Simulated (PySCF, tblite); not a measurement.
**C₆H₁₄BOP: geometry, infrared bands and NMR shifts**

Wanted: the infrared bands and NMR shifts of C₆H₁₄BOP (`[BH3-][P+]1(C)CCC(=O)CC1`), by calculation.

Programs: tblite 0.8.0 and PySCF 2.14.0, with density-fitted response routines of our own. Each step states its level of theory. These are calculated values for one molecule in the gas phase, unless marked as measured. Atoms count from 0, in the outputs and in this text.

**1. The starting structure**

23 atoms, charge 0, multiplicity 1; geometry from: force field or distance geometry start.

Bonds of the start (Å): B0–P1 1.90, P1–C2 1.79, P1–C3 1.83, C3–C4 1.51, C4–C5 1.50, C5–O6 1.23, C5–C7 1.50, C7–C8 1.53, C8–P1 1.81, B0–H9 1.19, B0–H10 1.20, B0–H11 1.18, C2–H12 1.14, C2–H13 1.12, C2–H14 1.11, C3–H15 1.10, C3–H16 1.13, C4–H17 1.09, C4–H18 1.12, C7–H19 1.11, C7–H20 1.09, C8–H21 1.12, C8–H22 1.08.

**2. Relaxing the molecule with GFN2-xTB**

The job: settings as JSON, then the geometry in Å.

```
{"job": {"kind": "relax", "xc": "GFN2-xTB", "basis": "xTB"}, "charge": 0, "multiplicity": 1}
B     -1.844000     1.685100     0.094500
P     -0.757300     0.137300    -0.102900
C     -1.793200    -1.240800    -0.592600
C     -0.005600    -0.309000     1.502600
C      1.425700    -0.759800     1.358700
C      2.159600     0.018000     0.313200
O      3.031700     0.836000     0.586200
C      1.775100    -0.262700    -1.109400
C      0.510600     0.576600    -1.310500
H     -1.885500     1.932000     1.262600
H     -2.918600     1.387400    -0.335700
H     -1.420700     2.600800    -0.517900
H     -2.752200    -1.198300     0.020400
H     -2.073900    -1.183600    -1.673300
H     -1.336400    -2.215700    -0.338300
H     -0.149100     0.526400     2.207700
H     -0.564400    -1.187500     1.951500
H      1.536900    -1.813000     1.088000
H      1.955900    -0.520000     2.313700
H      2.598100     0.115400    -1.753700
H      1.532200    -1.313600    -1.280200
H      0.810500     1.631000    -1.068400
H      0.159700     0.585000    -2.333400
```

Run with:

```sh
$ OMP_NUM_THREADS=1 python probes_run.py task.json out
```

This one command runs all jobs of the session in turn.

**Question.** This job is followed by: GFN2-xTB harmonic vibrations, gas phase; GIAO PBE0/pcSseg-1 NMR shielding, non-relativistic, gas phase. Predict these results of the whole session: strongest single infrared mode (GFN2-xTB); zero-point energy (GFN2-xTB); ¹³C shifts against TMS (PBE0/pcSseg-1, means over atoms taken as alike); ¹H shifts against TMS (PBE0/pcSseg-1, means over atoms taken as alike); ¹¹B shifts against BF3·OEt2 (PBE0/pcSseg-1); ³¹P shifts against H3PO4 (PBE0/pcSseg-1); ¹⁷O shifts against H2O (PBE0/pcSseg-1); surface potential, least and greatest.

The runs gave:

| quantity | value |
| --- | --- |
| strongest single infrared mode (GFN2-xTB) | 1779 cm⁻¹, 396 km/mol |
| zero-point energy (GFN2-xTB) | 117.2 kcal/mol |
| ¹³C shifts against TMS (PBE0/pcSseg-1, means over atoms taken as alike) | 212.7, 40.2, 30.8, 8.4 ppm |
| ¹H shifts against TMS (PBE0/pcSseg-1, means over atoms taken as alike) | 2.57, 2.50, 2.19, 2.00, 1.49, 0.66 ppm |
| ¹¹B shifts against BF3·OEt2 (PBE0/pcSseg-1) | -48.9 ppm |
| ³¹P shifts against H3PO4 (PBE0/pcSseg-1) | -18.4 ppm |
| ¹⁷O shifts against H2O (PBE0/pcSseg-1) | 697.6 ppm |
| surface potential, least and greatest | -1.42 V and 1.63 V |

**Reading.** The optimisation took 122 steps and gained 0.920 eV; among the close pairs (by a distance rule), C2–H12 changed most, from 1.139 to 1.089 Å. No mode is imaginary among the 63: a minimum at this level. The strongest single mode, at 1779 cm⁻¹, moves mainly C5 and O6. Unscaled tight-binding wavenumbers are off by several per cent, some by more. Its intensities can rank the bands wrongly. C5 (ketone carbonyl carbon) lies farthest downfield among carbon, at 212.7 ppm; the double bond to the heteroatom, with no lone-pair donor beside it, deshields it most. At PBE0/pcSseg-1: The widest tensor belongs to O6: span 1270 ppm, with a paramagnetic part of -756 ppm. By nearest atom (PBE0/pcSseg-1), the HOMO sits on O6 60 %; C4, C7 about 10 % each and the LUMO on C5 40 %; O6 29 %.

Wall time with 23 atoms in the input: PBE0/pcSseg-1 NMR shielding in PySCF, 60 s, on one thread of Arm Neoverse V1. The hosts were shared with other jobs.
